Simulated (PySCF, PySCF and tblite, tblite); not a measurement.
# C₈H₁₂O₂: conformers and averaged spectra, part 3 of 4

PySCF and tblite. Atoms count from 0. The steps go on from the part before.

## 11. Shieldings, conformer 4: WP04/6-31G*

The job: settings as JSON, then the geometry in Å.

```
{"job": {"xc": "WP04", "basis": "6-31G*", "kind": "nmr", "pop": false}, "charge": 0, "multiplicity": 1}
C     -3.824754    -0.745287     1.181499
C     -2.619062    -0.270262     0.884546
C     -1.891952    -0.671307    -0.299409
C     -0.689191    -0.250689    -0.693670
C      0.186679     0.746294     0.005917
C      0.477010     1.943233    -0.898891
O      1.407423     0.130609     0.476872
C      2.275649    -0.412704    -0.376378
C      3.460269    -0.965023     0.379176
O      2.150638    -0.456450    -1.571584
H     -4.323120    -1.456807     0.543403
H     -4.355766    -0.442864     2.067514
H     -2.148702     0.441751     1.547721
H     -2.407115    -1.391970    -0.922816
H     -0.261372    -0.643200    -1.605241
H     -0.270871     1.093065     0.936906
H      0.937327     1.611728    -1.825731
H     -0.455729     2.452333    -1.126973
H      1.148254     2.636527    -0.396365
H      3.115183    -1.577908     1.207124
H      4.080444    -1.548640    -0.293760
H      4.039661    -0.138468     0.784412
```

Output:

```text
coarse grid: 18304 points
cycle   1  E = -473.0741148169  dE =  1.305e+00  |g| = 1.295e+00  |ddm| = 4.524e+00
cycle   2  E = -472.4271881091  dE =  6.469e-01  |g| = 2.204e+00  |ddm| = 2.801e+00
cycle   3  E = -473.3602976003  dE = -9.331e-01  |g| = 5.404e-01  |ddm| = 2.129e+00
cycle   4  E = -473.4199928892  dE = -5.970e-02  |g| = 1.482e-01  |ddm| = 5.059e-01
cycle   5  E = -473.4231219662  dE = -3.129e-03  |g| = 6.811e-02  |ddm| = 1.409e-01
cycle   6  E = -473.4241079034  dE = -9.859e-04  |g| = 9.886e-03  |ddm| = 5.663e-02
cycle   7  E = -473.4241253519  dE = -1.745e-05  |g| = 5.182e-03  |ddm| = 1.253e-02
cycle   8  E = -473.4241318790  dE = -6.527e-06  |g| = 1.781e-03  |ddm| = 6.300e-03
final grid: 176544 points
cycle   9  E = -473.3110728829  dE = -4.870e-05  |g| = 1.320e-02  |ddm| = 3.893e-02
cycle  10  E = -473.3110182319  dE =  5.465e-05  |g| = 2.037e-02  |ddm| = 2.964e-02
cycle  11  E = -473.3111129260  dE = -9.469e-05  |g| = 4.742e-03  |ddm| = 1.920e-02
cycle  12  E = -473.3111181593  dE = -5.233e-06  |g| = 8.442e-04  |ddm| = 4.253e-03
cycle  13  E = -473.3111183015  dE = -1.422e-07  |g| = 2.126e-04  |ddm| = 7.878e-04
cycle  14  E = -473.3111183087  dE = -7.198e-09  |g| = 8.345e-05  |ddm| = 2.040e-04
cycle  15  E = -473.3111183101  dE = -1.449e-09  |g| = 3.394e-05  |ddm| = 9.986e-05
cycle  16  E = -473.3111183104  dE = -2.564e-10  |g| = 1.127e-05  |ddm| = 3.689e-05
converged SCF energy = -473.3111183104

GIAO shielding tensors (ppm)
atom      isotropic    diamagn.    paramagn.     s11        s22        s33       span
  0 C       75.200     256.794    -181.594    -16.553     80.828    161.324    177.877
  1 C       65.291     259.318    -194.027    -37.548     65.816    167.604    205.152
  2 C       64.265     254.671    -190.406    -24.173     69.406    147.562    171.735
  3 C       64.110     260.608    -196.497    -27.171     63.317    156.185    183.356
  4 C      112.596     248.160    -135.564     82.230    102.162    153.396     71.166
  5 C      165.838     252.314     -86.476    147.807    166.517    183.189     35.383
  6 O      125.052     402.811    -277.758    -13.461    176.287    212.330    225.791
  7 C       27.634     247.832    -220.198    -60.867     64.132     79.637    140.505
  8 C      163.181     252.587     -89.407    142.117    157.657    189.768     47.652
  9 O      -65.350     404.580    -469.929   -317.734   -166.794    288.479    606.213
 10 H       27.653      30.704      -3.050     25.043     26.698     31.218      6.175
 11 H       27.727      29.408      -1.681     25.522     26.766     30.892      5.370
 12 H       26.318      35.743      -9.425     23.264     24.106     31.584      8.321
 13 H       26.866      32.348      -5.481     24.779     25.351     30.469      5.689
 14 H       26.158      35.053      -8.895     23.278     24.236     30.959      7.682
 15 H       27.759      35.906      -8.147     25.328     26.247     31.704      6.376
 16 H       29.982      32.263      -2.282     25.793     30.568     33.584      7.790
 17 H       31.784      31.461       0.322     28.134     30.307     36.910      8.776
 18 H       31.337      31.315       0.022     28.196     29.324     36.490      8.294
 19 H       30.779      31.115      -0.337     27.247     30.741     34.347      7.100
 20 H       31.047      27.423       3.624     27.446     29.955     35.740      8.294
 21 H       30.708      28.636       2.072     27.662     29.975     34.489      6.828
```

Wall time 23 s (1 thread of Arm Neoverse V2, shared host); peak memory 0.8 GiB.

In short: HOMO -7.64 eV, LUMO -2.69 eV; dipole 1.83 D.

## 12. Single-point energy, conformer 4: PBE0/def2-SVP

The job, as its differences from that of step 11:

```diff
@@ -1,2 +1,2 @@
-{"job": {"xc": "WP04", "basis": "6-31G*", "kind": "nmr", "pop": false}, "charge": 0, "multiplicity": 1}
+{"job": {"xc": "PBE0", "basis": "def2-SVP", "kind": "sp"}, "charge": 0, "multiplicity": 1}
 C     -3.824754    -0.745287     1.181499
```

Output:

```text
coarse grid: 18304 points
cycle   1  E = -461.3720595357  dE =  1.373e+00  |g| = 9.037e-01  |ddm| = 4.915e+00
cycle   2  E = -461.0889898511  dE =  2.831e-01  |g| = 1.526e+00  |ddm| = 2.251e+00
cycle   3  E = -461.5230387012  dE = -4.340e-01  |g| = 2.884e-01  |ddm| = 1.633e+00
cycle   4  E = -461.5393046217  dE = -1.627e-02  |g| = 7.800e-02  |ddm| = 2.938e-01
cycle   5  E = -461.5402416814  dE = -9.371e-04  |g| = 2.863e-02  |ddm| = 7.122e-02
cycle   6  E = -461.5404224220  dE = -1.807e-04  |g| = 3.910e-03  |ddm| = 2.581e-02
cycle   7  E = -461.5404255717  dE = -3.150e-06  |g| = 1.245e-03  |ddm| = 4.920e-03
final grid: 176544 points
cycle   8  E = -461.6214832925  dE = -3.703e-05  |g| = 1.324e-02  |ddm| = 4.651e-02
cycle   9  E = -461.6214456402  dE =  3.765e-05  |g| = 1.939e-02  |ddm| = 2.746e-02
cycle  10  E = -461.6215201508  dE = -7.451e-05  |g| = 2.504e-03  |ddm| = 1.667e-02
cycle  11  E = -461.6215213944  dE = -1.244e-06  |g| = 5.657e-04  |ddm| = 2.375e-03
cycle  12  E = -461.6215214531  dE = -5.871e-08  |g| = 1.423e-04  |ddm| = 5.659e-04
cycle  13  E = -461.6215214570  dE = -3.878e-09  |g| = 3.466e-05  |ddm| = 1.624e-04
cycle  14  E = -461.6215214573  dE = -2.567e-10  |g| = 1.355e-05  |ddm| = 4.935e-05
converged SCF energy = -461.6215214573
```

Run time: 14 s. Hardware: 1 thread of Arm Neoverse V2, shared host; peak memory 0.68 GiB.

This run: HOMO -6.77 eV, LUMO -0.86 eV; dipole 1.81 D.

## 13. Shieldings, conformer 5: WP04/6-31G*

The job: settings as JSON, then the geometry in Å.

```
{"job": {"xc": "WP04", "basis": "6-31G*", "kind": "nmr", "pop": false}, "charge": 0, "multiplicity": 1}
C      2.834920     0.782144    -0.941545
C      2.147707     0.395992    -2.008742
C      1.173963    -0.683646    -2.074267
C      0.267713    -1.022712    -1.160420
C      0.026958    -0.344604     0.151235
C      0.522817    -1.192135     1.324576
O     -1.399507    -0.167534     0.267813
C     -1.833682     0.854924     1.004761
C     -3.340984     0.893710     1.022415
O     -1.116246     1.634701     1.574146
H      2.746487     0.290960     0.011274
H      3.541201     1.593434    -0.994485
H      2.327376     0.888455    -2.957711
H      1.187223    -1.238187    -3.005434
H     -0.414080    -1.838392    -1.357726
H      0.494245     0.646847     0.180128
H      0.355578    -0.661701     2.259130
H     -0.015887    -2.136870     1.348998
H      1.584139    -1.395921     1.214357
H     -3.713395     0.026507     1.562945
H     -3.676194     1.802097     1.512798
H     -3.719898     0.849603     0.005052
```

Output:

```text
coarse grid: 18304 points
cycle   1  E = -473.0675714351  dE =  1.316e+00  |g| = 1.301e+00  |ddm| = 4.505e+00
cycle   2  E = -472.3879256617  dE =  6.796e-01  |g| = 2.239e+00  |ddm| = 2.877e+00
cycle   3  E = -473.3562032614  dE = -9.683e-01  |g| = 5.445e-01  |ddm| = 2.200e+00
cycle   4  E = -473.4168164530  dE = -6.061e-02  |g| = 1.515e-01  |ddm| = 5.185e-01
cycle   5  E = -473.4200779585  dE = -3.262e-03  |g| = 7.067e-02  |ddm| = 1.469e-01
cycle   6  E = -473.4211474754  dE = -1.070e-03  |g| = 1.324e-02  |ddm| = 6.201e-02
cycle   7  E = -473.4211833924  dE = -3.592e-05  |g| = 6.604e-03  |ddm| = 1.700e-02
cycle   8  E = -473.4211941446  dE = -1.075e-05  |g| = 1.484e-03  |ddm| = 6.458e-03
cycle   9  E = -473.4211946397  dE = -4.951e-07  |g| = 4.264e-04  |ddm| = 1.655e-03
final grid: 176544 points
cycle  10  E = -473.3086793047  dE = -7.869e-05  |g| = 1.175e-02  |ddm| = 4.593e-02
cycle  11  E = -473.3086553645  dE =  2.394e-05  |g| = 1.602e-02  |ddm| = 2.400e-02
cycle  12  E = -473.3087130877  dE = -5.772e-05  |g| = 3.513e-03  |ddm| = 1.381e-02
cycle  13  E = -473.3087154378  dE = -2.350e-06  |g| = 7.667e-04  |ddm| = 2.851e-03
cycle  14  E = -473.3087155404  dE = -1.025e-07  |g| = 2.970e-04  |ddm| = 7.894e-04
cycle  15  E = -473.3087155568  dE = -1.641e-08  |g| = 6.746e-05  |ddm| = 2.650e-04
cycle  16  E = -473.3087155576  dE = -8.121e-10  |g| = 3.497e-05  |ddm| = 8.963e-05
cycle  17  E = -473.3087155579  dE = -2.925e-10  |g| = 1.096e-05  |ddm| = 3.795e-05
converged SCF energy = -473.3087155579

GIAO shielding tensors (ppm)
atom      isotropic    diamagn.    paramagn.     s11        s22        s33       span
  0 C       74.770     262.136    -187.366    -15.092     75.213    164.190    179.282
  1 C       64.038     253.068    -189.030    -35.134     68.706    158.542    193.676
  2 C       67.523     255.122    -187.598    -25.037     72.924    154.684    179.720
  3 C       61.835     259.974    -198.139    -28.508     65.001    149.013    177.521
  4 C      117.206     252.419    -135.213     83.072    116.235    152.310     69.238
  5 C      163.822     253.929     -90.107    144.082    164.199    183.185     39.104
  6 O      121.308     403.542    -282.235    -28.228    189.392    202.759    230.987
  7 C       28.318     248.184    -219.865    -60.239     63.801     81.393    141.632
  8 C      163.954     253.048     -89.094    143.806    158.162    189.895     46.089
  9 O      -57.187     405.457    -462.643   -312.350   -164.043    304.833    617.184
 10 H       27.752      37.516      -9.764     24.745     26.982     31.529      6.784
 11 H       27.507      29.524      -2.017     25.575     27.314     29.632      4.056
 12 H       26.714      27.680      -0.965     24.770     26.641     28.732      3.961
 13 H       26.935      28.652      -1.716     24.760     26.443     29.603      4.843
 14 H       26.938      33.153      -6.216     24.751     25.962     30.100      5.349
 15 H       26.611      39.840     -13.228     22.996     25.344     31.494      8.498
 16 H       30.862      33.469      -2.607     27.051     30.133     35.403      8.351
 17 H       31.388      32.871      -1.483     28.528     29.786     35.849      7.321
 18 H       31.685      33.424      -1.738     27.752     30.595     36.708      8.956
 19 H       30.728      29.428       1.300     27.540     30.137     34.507      6.967
 20 H       30.994      27.614       3.380     27.228     29.908     35.845      8.618
 21 H       30.747      30.777      -0.030     27.123     30.680     34.437      7.315
```

Run time: 24 s. Hardware: 1 thread of Arm Neoverse V2, shared host; peak memory 0.88 GiB.

Key values: HOMO -7.84 eV, LUMO -2.58 eV; dipole 1.93 D.

## 14. Single-point energy, conformer 5: PBE0/def2-SVP

The job, as its differences from that of step 13:

```diff
@@ -1,2 +1,2 @@
-{"job": {"xc": "WP04", "basis": "6-31G*", "kind": "nmr", "pop": false}, "charge": 0, "multiplicity": 1}
+{"job": {"xc": "PBE0", "basis": "def2-SVP", "kind": "sp"}, "charge": 0, "multiplicity": 1}
 C      2.834920     0.782144    -0.941545
```

Output:

```text
coarse grid: 18304 points
cycle   1  E = -461.3674725742  dE =  1.383e+00  |g| = 9.092e-01  |ddm| = 4.860e+00
cycle   2  E = -461.0682057400  dE =  2.993e-01  |g| = 1.554e+00  |ddm| = 2.277e+00
cycle   3  E = -461.5205109608  dE = -4.523e-01  |g| = 2.908e-01  |ddm| = 1.657e+00
cycle   4  E = -461.5370510423  dE = -1.654e-02  |g| = 7.939e-02  |ddm| = 2.988e-01
cycle   5  E = -461.5380247456  dE = -9.737e-04  |g| = 2.949e-02  |ddm| = 7.473e-02
cycle   6  E = -461.5382175443  dE = -1.928e-04  |g| = 5.053e-03  |ddm| = 2.773e-02
cycle   7  E = -461.5382223427  dE = -4.798e-06  |g| = 2.598e-03  |ddm| = 7.270e-03
final grid: 176544 points
cycle   8  E = -461.6198199636  dE = -5.177e-05  |g| = 1.337e-02  |ddm| = 4.896e-02
cycle   9  E = -461.6197740988  dE =  4.586e-05  |g| = 2.024e-02  |ddm| = 2.836e-02
cycle  10  E = -461.6198583072  dE = -8.421e-05  |g| = 2.591e-03  |ddm| = 1.773e-02
cycle  11  E = -461.6198596923  dE = -1.385e-06  |g| = 5.758e-04  |ddm| = 2.436e-03
cycle  12  E = -461.6198597497  dE = -5.735e-08  |g| = 2.088e-04  |ddm| = 6.662e-04
cycle  13  E = -461.6198597579  dE = -8.190e-09  |g| = 6.621e-05  |ddm| = 2.473e-04
cycle  14  E = -461.6198597588  dE = -9.575e-10  |g| = 2.627e-05  |ddm| = 9.570e-05
converged SCF energy = -461.6198597588
```

Wall time 15 s (1 thread of Arm Neoverse V2, shared host); peak memory 0.68 GiB.

This run: HOMO -6.99 eV, LUMO -0.75 eV; dipole 1.81 D.

## 15. Shieldings, conformer 6: WP04/6-31G*

The job: settings as JSON, then the geometry in Å.

```
{"job": {"xc": "WP04", "basis": "6-31G*", "kind": "nmr", "pop": false}, "charge": 0, "multiplicity": 1}
C     -1.990355     0.349706     1.547178
C     -2.693631    -0.247647     0.594218
C     -2.182922    -1.224874    -0.356701
C     -1.015731    -1.198700    -0.996273
C      0.015100    -0.115429    -0.898943
C      0.679648     0.145445    -2.247513
O      1.012759    -0.547408     0.052980
C      1.707837     0.395743     0.688481
C      2.721968    -0.226584     1.615509
O      1.545988     1.578187     0.537720
H     -0.948302     0.136073     1.710108
H     -2.442368     1.054957     2.223975
H     -3.756342    -0.050224     0.511775
H     -2.867328    -2.036672    -0.575146
H     -0.763552    -2.002099    -1.674491
H     -0.429615     0.812944    -0.517984
H     -0.074616     0.430757    -2.975887
H      1.402252     0.952571    -2.153638
H      1.190775    -0.750844    -2.592875
H      3.016942     0.494971     2.371200
H      2.311156    -1.121350     2.073669
H      3.597219    -0.507638     1.033012
```

Output:

```text
coarse grid: 18304 points
cycle   1  E = -473.0642313277  dE =  1.316e+00  |g| = 1.304e+00  |ddm| = 4.510e+00
cycle   2  E = -472.3840212253  dE =  6.802e-01  |g| = 2.242e+00  |ddm| = 2.828e+00
cycle   3  E = -473.3555302542  dE = -9.715e-01  |g| = 5.394e-01  |ddm| = 2.138e+00
cycle   4  E = -473.4147559997  dE = -5.923e-02  |g| = 1.556e-01  |ddm| = 5.173e-01
cycle   5  E = -473.4182301702  dE = -3.474e-03  |g| = 7.144e-02  |ddm| = 1.490e-01
cycle   6  E = -473.4193157187  dE = -1.086e-03  |g| = 1.368e-02  |ddm| = 6.173e-02
cycle   7  E = -473.4193527108  dE = -3.699e-05  |g| = 6.957e-03  |ddm| = 1.720e-02
cycle   8  E = -473.4193647225  dE = -1.201e-05  |g| = 1.491e-03  |ddm| = 6.768e-03
cycle   9  E = -473.4193652176  dE = -4.952e-07  |g| = 4.324e-04  |ddm| = 1.607e-03
final grid: 176544 points
cycle  10  E = -473.3073800902  dE = -8.199e-05  |g| = 1.193e-02  |ddm| = 4.903e-02
cycle  11  E = -473.3073590515  dE =  2.104e-05  |g| = 1.567e-02  |ddm| = 2.436e-02
cycle  12  E = -473.3074162290  dE = -5.718e-05  |g| = 2.990e-03  |ddm| = 1.351e-02
cycle  13  E = -473.3074179750  dE = -1.746e-06  |g| = 5.641e-04  |ddm| = 2.400e-03
cycle  14  E = -473.3074180254  dE = -5.043e-08  |g| = 3.068e-04  |ddm| = 6.425e-04
cycle  15  E = -473.3074180434  dE = -1.792e-08  |g| = 7.139e-05  |ddm| = 2.666e-04
cycle  16  E = -473.3074180442  dE = -8.672e-10  |g| = 3.463e-05  |ddm| = 8.637e-05
cycle  17  E = -473.3074180445  dE = -2.669e-10  |g| = 1.179e-05  |ddm| = 3.711e-05
converged SCF energy = -473.3074180445

GIAO shielding tensors (ppm)
atom      isotropic    diamagn.    paramagn.     s11        s22        s33       span
  0 C       73.111     263.627    -190.516    -18.368     72.559    165.140    183.508
  1 C       64.729     253.518    -188.789    -34.384     70.852    157.719    192.102
  2 C       62.765     254.729    -191.964    -32.695     68.105    152.885    185.581
  3 C       62.999     258.171    -195.172    -26.695     68.596    147.095    173.790
  4 C      116.810     251.208    -134.397     83.064    115.120    152.248     69.184
  5 C      164.254     252.466     -88.212    149.672    160.248    182.841     33.169
  6 O      116.926     404.082    -287.156    -38.107    188.232    200.651    238.758
  7 C       28.199     249.431    -221.232    -60.443     63.128     81.911    142.354
  8 C      163.811     254.014     -90.203    143.823    158.191    189.420     45.598
  9 O      -56.608     404.851    -461.459   -311.017   -170.886    312.078    623.096
 10 H       27.581      39.605     -12.024     23.954     28.190     30.598      6.643
 11 H       27.505      30.683      -3.178     25.618     27.531     29.367      3.749
 12 H       26.777      27.444      -0.667     24.905     26.636     28.790      3.884
 13 H       26.762      27.991      -1.229     24.806     26.146     29.334      4.527
 14 H       27.106      31.799      -4.693     24.846     25.985     30.488      5.641
 15 H       26.819      38.701     -11.881     24.730     25.959     29.770      5.041
 16 H       31.705      31.325       0.380     28.208     29.643     37.264      9.057
 17 H       30.965      32.248      -1.283     26.592     30.934     35.368      8.776
 18 H       31.503      32.011      -0.508     28.803     29.650     36.056      7.253
 19 H       30.919      28.813       2.106     27.448     29.629     35.678      8.230
 20 H       30.739      31.835      -1.096     27.029     31.099     34.091      7.062
 21 H       30.667      29.069       1.598     27.732     29.564     34.704      6.972
```

Wall time 26 s (1 thread of Arm Neoverse V2, shared host); peak memory 0.81 GiB.

This run: HOMO -7.85 eV, LUMO -2.62 eV; dipole 1.88 D.

## 16. Single-point energy, conformer 6: PBE0/def2-SVP

The job, as its differences from that of step 15:

```diff
@@ -1,2 +1,2 @@
-{"job": {"xc": "WP04", "basis": "6-31G*", "kind": "nmr", "pop": false}, "charge": 0, "multiplicity": 1}
+{"job": {"xc": "PBE0", "basis": "def2-SVP", "kind": "sp"}, "charge": 0, "multiplicity": 1}
 C     -1.990355     0.349706     1.547178
```

Output:

```text
coarse grid: 18304 points
cycle   1  E = -461.3655558203  dE =  1.382e+00  |g| = 9.110e-01  |ddm| = 4.872e+00
cycle   2  E = -461.0681187358  dE =  2.974e-01  |g| = 1.553e+00  |ddm| = 2.226e+00
cycle   3  E = -461.5192943971  dE = -4.512e-01  |g| = 2.897e-01  |ddm| = 1.605e+00
cycle   4  E = -461.5356627457  dE = -1.637e-02  |g| = 8.136e-02  |ddm| = 3.022e-01
cycle   5  E = -461.5366907878  dE = -1.028e-03  |g| = 2.993e-02  |ddm| = 7.661e-02
cycle   6  E = -461.5368886374  dE = -1.978e-04  |g| = 5.291e-03  |ddm| = 2.791e-02
cycle   7  E = -461.5368937161  dE = -5.079e-06  |g| = 2.810e-03  |ddm| = 7.404e-03
final grid: 176544 points
cycle   8  E = -461.6188345132  dE = -5.553e-05  |g| = 1.351e-02  |ddm| = 5.595e-02
cycle   9  E = -461.6187859987  dE =  4.851e-05  |g| = 2.046e-02  |ddm| = 2.941e-02
cycle  10  E = -461.6188749352  dE = -8.894e-05  |g| = 2.570e-03  |ddm| = 1.810e-02
cycle  11  E = -461.6188763956  dE = -1.460e-06  |g| = 5.035e-04  |ddm| = 2.462e-03
cycle  12  E = -461.6188764374  dE = -4.179e-08  |g| = 2.201e-04  |ddm| = 5.927e-04
cycle  13  E = -461.6188764461  dE = -8.746e-09  |g| = 6.858e-05  |ddm| = 2.510e-04
cycle  14  E = -461.6188764471  dE = -9.851e-10  |g| = 2.667e-05  |ddm| = 9.347e-05
converged SCF energy = -461.6188764471
```

Run time: 17 s. Hardware: 1 thread of Arm Neoverse V2, shared host; peak memory 0.71 GiB.

Key values: HOMO -7.00 eV, LUMO -0.78 eV; dipole 1.76 D.

(Part 3 of 4 ends here.)
